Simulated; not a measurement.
# C2H6Si2: molecular dynamics

The plan is to follow the molecule's vibrations and see whether its bonds hold. The start is relaxed first. Runs: 100 steps of 1 fs at constant energy, with velocities drawn for 1000 K; 100 steps of 0.5 fs under a Nosé-Hoover thermostat at 1000 K; 100 steps of 0.5 fs under a Langevin thermostat at 2000 K. SMILES of the start: C[SiH]=C=[SiH2].

All numbers below are computed with an electronic-structure code (UKS B3LYP/6-31G).

## (1) The structure to begin with

Bond lengths: C1–Si2 1.905 Å, Si2–C3 1.737 Å, C3–Si4 1.735 Å, C1–H5 1.090 Å, C1–H6 1.088 Å, C1–H7 1.088 Å, Si2–H8 1.473 Å, Si4–H9 1.471 Å, Si4–H10 1.472 Å. Angles: C1–Si2–C3 125.9°, C1–Si2–H8 106.1°, C3–Si2–H8 128.0°, Si2–C1–H5 113.7°, Si2–C1–H6 110.1°, Si2–C1–H7 110.5°, H5–C1–H6 107.7°, H5–C1–H7 107.7°, H6–C1–H7 106.8°, Si2–C3–Si4 172.9°, C3–Si4–H9 125.8°, C3–Si4–H10 128.4°, H9–Si4–H10 105.8°.

Coordinates:

```xyz
10

C    -1.6164   -0.5231    1.2308
Si   -0.1451   -1.0087    0.1221
C     0.9617    0.0902   -0.6414
Si    1.8942    1.3047   -1.4564
H    -2.1189   -1.3749    1.6889
H    -1.2815    0.1333    2.0310
H    -2.3584    0.0303    0.6590
H    -0.1220   -2.4811    0.0967
H     3.1073    1.9537   -0.9344
H     1.6793    1.8756   -2.7964
```

## (2) Relaxing the start

Input file input.yaml:

```yaml
crystal:
  periodic: [false, false, false]
  atoms:
    - { symbol: C, position_ang: [-1.61645, -0.52311, 1.23084] }
    - { symbol: Si, position_ang: [-0.14513, -1.00872, 0.12212] }
    - { symbol: C, position_ang: [0.96165, 0.09017, -0.64145] }
    - { symbol: Si, position_ang: [1.89415, 1.30474, -1.45635] }
    - { symbol: H, position_ang: [-2.11887, -1.37495, 1.68892] }
    - { symbol: H, position_ang: [-1.28154, 0.1333, 2.03101] }
    - { symbol: H, position_ang: [-2.35842, 0.03035, 0.65901] }
    - { symbol: H, position_ang: [-0.122, -2.48108, 0.0967] }
    - { symbol: H, position_ang: [3.10729, 1.9537, -0.93438] }
    - { symbol: H, position_ang: [1.6793, 1.8756, -2.79641] }
magnetization:
  spin_polarized: true
basis:
  gaussian: { orbitals: "6-31G" }
hamiltonian:
  xc: b3lyp
relax:
  f_tol: 0.02
  max_steps: 40
```

Launch:

```bash
$ dft run input.yaml --threads 1 --pin off --max-ram 2048MiB --backend cpu --events-out ev --progress --plain --runs-dir out
```

The program printed (excerpt; [...] marks lines left out):

```text
Warning: RAYON_NUM_THREADS=1 ignored (pool sized by the plan → 1); use --threads N
[...]
Functional definition: B3LYP
[...]
768 factors; integrals over basis functions are off by at most 1.7e-4 eV
[...]
mean field -17922.11184461 eV, -658.6254622457 hartree, gradient 1.2e-5 eV, S^2 0.000000; 1 other end points of the search recorded, 0 dependent functions left out
[...]
reference -17922.11210798 eV, -658.6254719242 hartree; 23, 23 occupied and 33, 33 virtual orbitals, 768 factors
relax step   1: F+E_penalty+E_count = -17922.11184461 eV  Δ(F+E_penalty+E_count) = +0.000e0 eV  max|allowed force component| = 7.718e-1 eV/Å  Δτ_max = 0.0000 Å  (40 SCF iters, accepted)
[...]
relax step   4: F+E_penalty+E_count = -17922.26565440 eV  Δ(F+E_penalty+E_count) = -2.018e-3 eV  max|allowed force component| = 6.459e-2 eV/Å  Δτ_max = 0.0225 Å  (30 SCF iters, accepted)
[...]
relax step   7: F+E_penalty+E_count = -17922.27002367 eV  Δ(F+E_penalty+E_count) = -6.830e-4 eV  max|allowed force component| = 1.306e-2 eV/Å  Δτ_max = 0.0234 Å  (30 SCF iters, accepted)
[...]
relax step  10: F+E_penalty+E_count = -17922.26854334 eV  Δ(F+E_penalty+E_count) = +2.080e-3 eV  max|allowed force component| = 2.630e-1 eV/Å  Δτ_max = 0.1281 Å  (31 SCF iters, rejected (line search))
[...]
relax step  11: F+E_penalty+E_count = -17922.27150055 eV  Δ(F+E_penalty+E_count) = -8.777e-4 eV  max|allowed force component| = 3.831e-2 eV/Å  Δτ_max = 0.0445 Å  (30 SCF iters, accepted)
[...]
relax step  12: F+E_penalty+E_count = -17922.27155729 eV  Δ(F+E_penalty+E_count) = -5.674e-5 eV  max|allowed force component| = 1.745e-1 eV/Å  Δτ_max = 0.0975 Å  (29 SCF iters, accepted)
[...]
768 factors; integrals over basis functions are off by at most 1.7e-4 eV
mean field -17922.27077140 eV, -658.6313026973 hartree, gradient 5.8e-5 eV, S^2 0.000000; 0 other end points of the search recorded, 0 dependent functions left out
[...]
reference -17922.27103479 eV, -658.6313123768 hartree; 23, 23 occupied and 33, 33 virtual orbitals, 768 factors
```

## (3) The log goes on: start relaxed

The log, continued (excerpt; [...] marks lines left out):

```text
relax step  13: F+E_penalty+E_count = -17922.27077140 eV  Δ(F+E_penalty+E_count) = +7.859e-4 eV  max|allowed force component| = 1.768e-1 eV/Å  Δτ_max = 0.0515 Å  (29 SCF iters, rejected (line search))
[...]
relax step  15: F+E_penalty+E_count = -17922.27658237 eV  Δ(F+E_penalty+E_count) = -2.273e-3 eV  max|allowed force component| = 3.414e-2 eV/Å  Δτ_max = 0.0750 Å  (29 SCF iters, accepted)
[...]
relax step  17: F+E_penalty+E_count = -17922.28002411 eV  Δ(F+E_penalty+E_count) = -1.927e-3 eV  max|allowed force component| = 8.419e-2 eV/Å  Δτ_max = 0.0307 Å  (29 SCF iters, accepted)
[...]
relax step  19: F+E_penalty+E_count = -17922.27139720 eV  Δ(F+E_penalty+E_count) = +1.114e-2 eV  max|allowed force component| = 4.858e-1 eV/Å  Δτ_max = 0.1953 Å  (31 SCF iters, rejected (line search))
[...]
Atom 0 at    -1.629038    -0.491152     1.257278 Å, force    -0.010931     0.002848     0.011386 eV/Å
Atom 1 at    -0.227330    -0.943035     0.042942 Å, force     0.002574    -0.005598    -0.011259 eV/Å
Atom 2 at     0.860189     0.165927    -0.667183 Å, force    -0.004959    -0.000497    -0.001127 eV/Å
Atom 3 at     1.945661     1.267034    -1.387421 Å, force    -0.005996     0.017313     0.011655 eV/Å
Atom 4 at    -1.623443    -1.171768     2.115800 Å, force     0.003034     0.017269    -0.012300 eV/Å
Atom 5 at    -1.498392     0.534485     1.612842 Å, force    -0.007314    -0.014189    -0.006192 eV/Å
Atom 6 at    -2.604886    -0.570823     0.764252 Å, force     0.017477    -0.002941     0.010812 eV/Å
Atom 7 at    -0.150175    -2.405742    -0.278086 Å, force    -0.001344     0.000485     0.001032 eV/Å
Atom 8 at     3.258170     1.650059    -0.777404 Å, force     0.003040    -0.007660    -0.004925 eV/Å
Atom 9 at     1.669224     1.965014    -2.683010 Å, force     0.004418    -0.007029     0.000918 eV/Å
Dipole moment:    -0.202774    -0.022709     0.155575 e Å
```

Run time: 47 s. Hardware: 1 thread of Intel Xeon 6975P-C (Granite Rapids), shared host; peak memory 0.19 GiB.

The steps of the relaxation:

```tsv
step	energy from step 1 (eV)	largest force component (eV/Å)
1	0.0000	0.7718
2	-0.1427	0.3175
3	-0.1518	0.0838
4	-0.1538	0.0646
5	-0.1575	0.0365
6x	-0.1276	0.9294
7	-0.1582	0.0131
8	-0.1585	0.0220
9	-0.1588	0.0216
10x	-0.1567	0.2630
11	-0.1597	0.0383
12	-0.1597	0.1745
13x	-0.1589	0.1768
14	-0.1625	0.0610
15	-0.1647	0.0341
16	-0.1663	0.1511
17	-0.1682	0.0842
18	-0.1707	0.0081
19x	-0.1596	0.4858
20	-0.1720	0.0103
21x	-0.1715	0.1579
22	-0.1728	0.0175
```

Step 1 is the start. 5 steps were tried and not accepted (marked x).

After: Bond lengths: C1–Si2 1.909 Å, Si2–C3 1.708 Å, C3–Si4 1.706 Å, C1–H5 1.096 Å, C1–H6 1.093 Å, C1–H7 1.096 Å, Si2–H8 1.500 Å, Si4–H9 1.497 Å, Si4–H10 1.497 Å. Angles: C1–Si2–C3 125.3°, C1–Si2–H8 113.9°, C3–Si2–H8 120.8°, Si2–C1–H5 110.3°, Si2–C1–H6 110.0°, Si2–C1–H7 110.5°, H5–C1–H6 109.1°, H5–C1–H7 108.2°, H6–C1–H7 108.7°, Si2–C3–Si4 179.6°, C3–Si4–H9 123.4°, C3–Si4–H10 123.3°, H9–Si4–H10 113.3°.

## (4) Run 1

100 steps of 1 fs at constant energy, with velocities drawn for 1000 K, from the relaxed start. H is given a mass of 2.014 u.

Input file input.yaml:

```yaml
crystal:
  periodic: [false, false, false]
  atoms:
    - { symbol: C, position_ang: [-1.629038, -0.491152, 1.257278] }
    - { symbol: Si, position_ang: [-0.22733, -0.943035, 0.042942] }
    - { symbol: C, position_ang: [0.860189, 0.165927, -0.667183] }
    - { symbol: Si, position_ang: [1.945661, 1.267034, -1.387421] }
    - { symbol: H, position_ang: [-1.623443, -1.171768, 2.1158] }
    - { symbol: H, position_ang: [-1.498392, 0.534485, 1.612842] }
    - { symbol: H, position_ang: [-2.604886, -0.570823, 0.764252] }
    - { symbol: H, position_ang: [-0.150175, -2.405742, -0.278086] }
    - { symbol: H, position_ang: [3.25817, 1.650059, -0.777404] }
    - { symbol: H, position_ang: [1.669224, 1.965014, -2.68301] }
magnetization:
  spin_polarized: true
basis:
  gaussian: { orbitals: "6-31G" }
hamiltonian:
  xc: b3lyp
md:
  timestep: 1.0
  n_steps: 100
  ensemble: nve
  temperature: 1000.0
  initial_velocities: maxwell_boltzmann
  seed: 513988
  masses: [{ species: H, mass: 2.014 }]
```

Launch:

```bash
$ dft run input.yaml --threads 1 --pin off --max-ram 2048MiB --backend cpu --events-out ev --progress --plain --runs-dir out
```

The program printed (excerpt; [...] marks lines left out):

```text
Warning: RAYON_NUM_THREADS=1 ignored (pool sized by the plan → 1); use --threads N
[...]
[... 1 set-up line as earlier in the session ...]
[...]
768 factors; integrals over basis functions are off by at most 1.6e-4 eV
[...]
mean field -17922.28467513 eV, -658.6318136501 hartree, gradient 1.0e-5 eV, S^2 0.000000; 1 other end points of the search recorded, 0 dependent functions left out
[...]
reference -17922.28493970 eV, -658.6318233728 hartree; 23, 23 occupied and 33, 33 virtual orbitals, 768 factors
md step     0: t =     0.00 fs  T =  1000.0 K  F+E_penalty+E_count = -17922.28467513 eV  E_kin = 1.034080 eV  conserved = -17921.25059514 eV  (36 SCF iters)
[...]
md step    12: t =    12.00 fs  T =   431.6 K  F+E_penalty+E_count = -17921.67907131 eV  E_kin = 0.446353 eV  conserved = -17921.23271858 eV  (30 SCF iters)
[...]
md step    24: t =    24.00 fs  T =   282.0 K  F+E_penalty+E_count = -17921.52518998 eV  E_kin = 0.291657 eV  conserved = -17921.23353264 eV  (30 SCF iters)
[...]
md step    36: t =    36.00 fs  T =   489.0 K  F+E_penalty+E_count = -17921.74735787 eV  E_kin = 0.505647 eV  conserved = -17921.24171050 eV  (31 SCF iters)
[...]
md step    48: t =    48.00 fs  T =   517.4 K  F+E_penalty+E_count = -17921.76749830 eV  E_kin = 0.535056 eV  conserved = -17921.23244247 eV  (29 SCF iters)
md step    49: t =    49.00 fs  T =   650.6 K  F+E_penalty+E_count = -17921.91381823 eV  E_kin = 0.672772 eV  conserved = -17921.24104666 eV  (29 SCF iters)
```

## (5) The log goes on: dynamics from the start

The log, continued (excerpt; [...] marks lines left out):

```text
md step    50: t =    50.00 fs  T =   746.0 K  F+E_penalty+E_count = -17922.01613247 eV  E_kin = 0.771373 eV  conserved = -17921.24475950 eV  (29 SCF iters)
[...]
md step    62: t =    62.00 fs  T =   420.4 K  F+E_penalty+E_count = -17921.66337327 eV  E_kin = 0.434759 eV  conserved = -17921.22861413 eV  (29 SCF iters)
[...]
md step    74: t =    74.00 fs  T =   651.1 K  F+E_penalty+E_count = -17921.92031683 eV  E_kin = 0.673268 eV  conserved = -17921.24704883 eV  (32 SCF iters)
[...]
md step    86: t =    86.00 fs  T =   476.9 K  F+E_penalty+E_count = -17921.73242618 eV  E_kin = 0.493172 eV  conserved = -17921.23925374 eV  (29 SCF iters)
[...]
md step    98: t =    98.00 fs  T =   457.4 K  F+E_penalty+E_count = -17921.70728719 eV  E_kin = 0.472954 eV  conserved = -17921.23433325 eV  (30 SCF iters)
[...]
Atom 0 at    -1.614456    -0.546483     1.216670 Å, force    -1.752155     2.364800     1.460015 eV/Å
Atom 1 at    -0.185240    -0.935030     0.033037 Å, force    -0.553072    -0.744978     0.325152 eV/Å
Atom 2 at     0.693053     0.372249    -0.600634 Å, force     0.375294    -0.330225    -0.211214 eV/Å
Atom 3 at     1.950844     1.196893    -1.386697 Å, force     1.240952     1.301243    -0.797023 eV/Å
Atom 4 at    -1.684037    -1.058162     2.198727 Å, force     0.689586    -0.178618    -0.419152 eV/Å
Atom 5 at    -1.486017     0.626981     1.541503 Å, force    -0.471420    -2.734290    -1.076949 eV/Å
Atom 6 at    -2.684217    -0.711943     0.825797 Å, force     1.546707     0.497694    -0.020328 eV/Å
Atom 7 at     0.039599    -2.416866    -0.340709 Å, force    -0.068485     0.714810     0.155793 eV/Å
Atom 8 at     3.313889     1.632375    -0.696020 Å, force    -1.081154    -0.375728    -0.502904 eV/Å
Atom 9 at     1.801859     1.894844    -2.801590 Å, force     0.073747    -0.514708     1.086611 eV/Å
Dipole moment:    -0.116843    -0.175157     0.130268 e Å
```

Run time: 3.5 min. Hardware: 1 thread of Intel Xeon 6975P-C (Granite Rapids), shared host; peak memory 0.18 GiB.

## (6) What the atoms did

The trajectory, every 8 steps (energies from step 0):

```tsv
time (fs)	T (K)	potential energy change (meV/atom)	total energy change (meV/atom)
0.0	1000	0.0	0.00
8.0	553	47.4	1.15
16.0	563	45.9	0.70
24.0	282	75.9	1.71
32.0	455	58.4	2.03
40.0	170	87.9	2.13
48.0	517	51.7	1.82
56.0	370	66.8	1.64
64.0	791	21.8	0.21
72.0	550	47.5	0.99
80.0	634	38.4	0.54
88.0	557	46.3	0.54
96.0	646	37.9	1.28
100.0	425	61.0	1.52
```

time (fs), T (K) and a bar:
```
      0.0       1000 ##############################
      4.0        438 ##########
      9.0        470 ###########
     13.0        550 ##############
     17.0        393 ########
     22.0        610 ################
     26.0        173 
     30.0        678 ###################
     35.0        532 #############
     39.0        160 
     43.0        646 #################
     48.0        517 #############
     52.0        632 #################
     57.0        478 ###########
     61.0        358 #######
     65.0        824 ########################
     70.0        252 ###
     74.0        651 ##################
     78.0        531 #############
     83.0        266 ####
     87.0        558 ##############
     91.0        206 ##
     96.0        646 #################
    100.0        425 #########
```

## (7) Snapshots as a file

Extended XYZ, with forces in eV/Å:

```xyz
10
time_fs=12.0 T=432 dE=0.6056
C    -1.611   -0.571    1.245   -1.986    4.716    0.193
Si   -0.226   -0.886    0.082    0.445   -1.455   -1.112
C     0.864    0.103   -0.774   -0.286    0.283    0.344
Si    1.932    1.276   -1.372    1.277    0.779   -0.777
H    -1.675   -1.166    2.088    0.460   -1.799    1.904
H    -1.508    0.549    1.720   -0.358   -2.461   -1.310
H    -2.663   -0.649    0.820    1.244    0.300   -0.071
H    -0.278   -2.340   -0.372    0.174    0.247    0.218
H     3.282    1.697   -0.724   -0.730   -0.328   -0.211
H     1.921    1.837   -2.824   -0.239   -0.283    0.822
10
time_fs=25.0 T=161 dE=0.8902
C    -1.693   -0.569    1.352    0.491    5.191   -3.301
Si   -0.211   -0.883    0.080   -0.410    0.330    0.205
C     0.846    0.082   -0.855    0.213    0.794    0.176
Si    1.956    1.302   -1.379   -1.340   -1.353    0.679
H    -1.516   -1.308    2.039   -0.310   -1.682    2.251
H    -1.600    0.603    1.736   -0.450   -3.345   -0.630
H    -2.585   -0.668    0.663    0.524   -0.073    1.358
H    -0.299   -2.277   -0.355    0.098   -0.837   -0.038
H     3.143    1.627   -0.658    1.251    0.329    0.735
H     1.999    1.673   -2.750   -0.069    0.647   -1.434
10
time_fs=38.0 T=246 dE=0.7966
C    -1.644   -0.537    1.301   -2.212    2.287    1.304
Si   -0.215   -0.891    0.073    0.121   -0.143   -0.415
C     0.820    0.124   -0.890   -0.580   -0.281    0.772
Si    1.969    1.297   -1.384    0.923    0.186   -0.452
H    -1.665   -1.252    2.083    0.840   -1.394    0.991
H    -1.817    0.448    1.982    0.991   -1.647   -2.239
H    -2.666   -0.759    0.893    0.729    0.527   -0.523
H    -0.227   -2.411   -0.232    0.091    0.749    0.219
H     3.241    1.611   -0.473   -0.967   -0.157   -0.944
H     2.012    1.746   -2.902    0.066   -0.127    1.287
10
time_fs=50.0 T=746 dE=0.2685
C    -1.688   -0.562    1.324    1.778   -0.292    0.289
Si   -0.225   -0.890    0.061   -0.422    0.394    0.302
C     0.765    0.169   -0.857    0.372    0.419    0.094
Si    1.986    1.273   -1.394   -1.505   -1.166    0.309
H    -1.509   -1.347    2.131   -0.612    1.079   -0.823
H    -1.596    0.464    1.703   -0.131   -0.268    0.236
H    -2.625   -0.671    0.810   -0.657   -0.294   -0.035
H    -0.091   -2.352   -0.032    0.215   -0.548   -0.241
H     3.127    1.596   -0.597    1.083    0.281    0.825
H     2.057    1.890   -2.697   -0.121    0.393   -0.956
10
time_fs=62.0 T=420 dE=0.6213
C    -1.652   -0.551    1.278    1.061   -5.701    0.292
Si   -0.244   -0.887    0.056    0.691   -1.081   -0.341
C     0.727    0.239   -0.797   -0.195   -0.115    0.249
Si    1.975    1.226   -1.397    1.056    1.106   -0.124
H    -1.515   -1.319    2.159   -0.411    1.545   -1.548
H    -1.465    0.372    1.561    0.318    4.859    1.979
H    -2.599   -0.678    0.829   -1.288   -0.103   -0.395
H     0.133   -2.377    0.037   -0.185    0.487   -0.210
H     3.232    1.628   -0.546   -0.829   -0.346   -0.439
H     2.020    2.078   -2.693   -0.218   -0.652    0.537
10
time_fs=75.0 T=525 dE=0.5025
C    -1.601   -0.521    1.232   -0.595   -4.230    1.801
Si   -0.231   -0.918    0.033    0.552   -0.079   -0.002
C     0.682    0.315   -0.712    0.393    0.055   -0.219
Si    1.980    1.201   -1.399   -0.228    0.490   -0.043
H    -1.611   -1.178    2.198    0.450    0.614   -1.660
H    -1.568    0.407    1.623    0.558    3.737    0.980
H    -2.602   -0.649    0.882   -0.840   -0.228   -0.867
H     0.316   -2.315   -0.047   -0.387   -0.055   -0.044
H     3.166    1.547   -0.531   -0.086    0.048   -0.224
H     1.824    2.059   -2.649    0.183   -0.353    0.278
10
time_fs=88.0 T=557 dE=0.4635
C    -1.667   -0.491    1.293    1.666   -1.517   -0.316
Si   -0.190   -0.946    0.009   -0.826    1.247    1.017
C     0.673    0.380   -0.644    0.174   -0.736   -0.114
Si    1.970    1.193   -1.396   -0.514   -0.261    0.457
H    -1.495   -1.226    2.167   -0.852    1.426   -1.106
H    -1.538    0.579    1.530   -0.072   -0.540    0.217
H    -2.576   -0.653    0.706   -0.283   -0.119    0.629
H     0.251   -2.346   -0.183   -0.110   -0.368   -0.076
H     3.142    1.525   -0.594    0.707    0.314    0.220
H     1.747    1.921   -2.622    0.109    0.554   -0.928
10
time_fs=100.0 T=425 dE=0.6095
C    -1.615   -0.546    1.217   -1.752    2.365    1.460
Si   -0.185   -0.935    0.033   -0.553   -0.745    0.325
C     0.693    0.372   -0.601    0.375   -0.330   -0.211
Si    1.951    1.197   -1.387    1.241    1.301   -0.797
H    -1.684   -1.058    2.199    0.690   -0.179   -0.419
H    -1.486    0.627    1.542   -0.471   -2.734   -1.077
H    -2.684   -0.712    0.826    1.547    0.498   -0.020
H     0.040   -2.417   -0.341   -0.069    0.715    0.156
H     3.314    1.632   -0.696   -1.081   -0.376   -0.503
H     1.802    1.895   -2.802    0.074   -0.515    1.087
```

On run 1: The temperature starts at 1000 K and averages 493 K in the second half, where it ranges from 206 to 824 K. About half is expected from a start at a minimum: kinetic energy passes into potential energy until both shares match. The total energy strays from its start by at most 2.64 meV/atom, 5.1 % of the mean kinetic energy, which is poor: the step of 1 fs is too long for the fastest motion. No bond forms or breaks.

## (8) Run 2

100 steps of 0.5 fs under a Nosé-Hoover thermostat at 1000 K, starting from the last frame of an earlier run, with new velocities.

Input file input.yaml:

```yaml
crystal:
  periodic: [false, false, false]
  atoms:
    - { symbol: C, position_ang: [-1.614456, -0.546483, 1.21667] }
    - { symbol: Si, position_ang: [-0.18524, -0.93503, 0.033037] }
    - { symbol: C, position_ang: [0.693053, 0.372249, -0.600634] }
    - { symbol: Si, position_ang: [1.950844, 1.196893, -1.386697] }
    - { symbol: H, position_ang: [-1.684037, -1.058162, 2.198727] }
    - { symbol: H, position_ang: [-1.486017, 0.626981, 1.541503] }
    - { symbol: H, position_ang: [-2.684217, -0.711943, 0.825797] }
    - { symbol: H, position_ang: [0.039599, -2.416866, -0.340709] }
    - { symbol: H, position_ang: [3.313889, 1.632375, -0.69602] }
    - { symbol: H, position_ang: [1.801859, 1.894844, -2.80159] }
magnetization:
  spin_polarized: true
basis:
  gaussian: { orbitals: "6-31G" }
hamiltonian:
  xc: b3lyp
md:
  timestep: 0.5
  n_steps: 100
  ensemble: nvt_nose_hoover
  temperature: 1000.0
  initial_velocities: maxwell_boltzmann
  seed: 32112
```

Launch:

```bash
$ dft run input.yaml --threads 1 --pin off --max-ram 2048MiB --backend cpu --events-out ev --progress --plain --runs-dir out
```

The program printed (excerpt; [...] marks lines left out):

```text
Warning: RAYON_NUM_THREADS=1 ignored (pool sized by the plan → 1); use --threads N
[...]
[... 1 set-up line as earlier in the session ...]
[...]
768 factors; integrals over basis functions are off by at most 2.0e-4 eV
[...]
mean field -17921.67513769 eV, -658.6094135626 hartree, gradient 4.3e-6 eV, S^2 0.000000; 1 other end points of the search recorded, 0 dependent functions left out
[...]
reference -17921.67540376 eV, -658.6094233403 hartree; 23, 23 occupied and 33, 33 virtual orbitals, 768 factors
md step     0: t =     0.00 fs  T =  1000.0 K  F+E_penalty+E_count = -17921.67513769 eV  E_kin = 1.034080 eV  conserved = -17920.64105770 eV  (41 SCF iters)
[...]
md step    12: t =     6.00 fs  T =   893.6 K  F+E_penalty+E_count = -17921.56865312 eV  E_kin = 0.924033 eV  conserved = -17920.64437927 eV  (30 SCF iters)
[...]
md step    24: t =    12.00 fs  T =   648.0 K  F+E_penalty+E_count = -17921.31166271 eV  E_kin = 0.670075 eV  conserved = -17920.64174757 eV  (30 SCF iters)
[...]
md step    36: t =    18.00 fs  T =   874.6 K  F+E_penalty+E_count = -17921.54732089 eV  E_kin = 0.904437 eV  conserved = -17920.64508983 eV  (34 SCF iters)
[...]
md step    48: t =    24.00 fs  T =   922.4 K  F+E_penalty+E_count = -17921.59295007 eV  E_kin = 0.953868 eV  conserved = -17920.64525731 eV  (33 SCF iters)
md step    49: t =    24.50 fs  T =   922.1 K  F+E_penalty+E_count = -17921.59295129 eV  E_kin = 0.953566 eV  conserved = -17920.64601347 eV  (33 SCF iters)
```

[end of part 1 of 2]
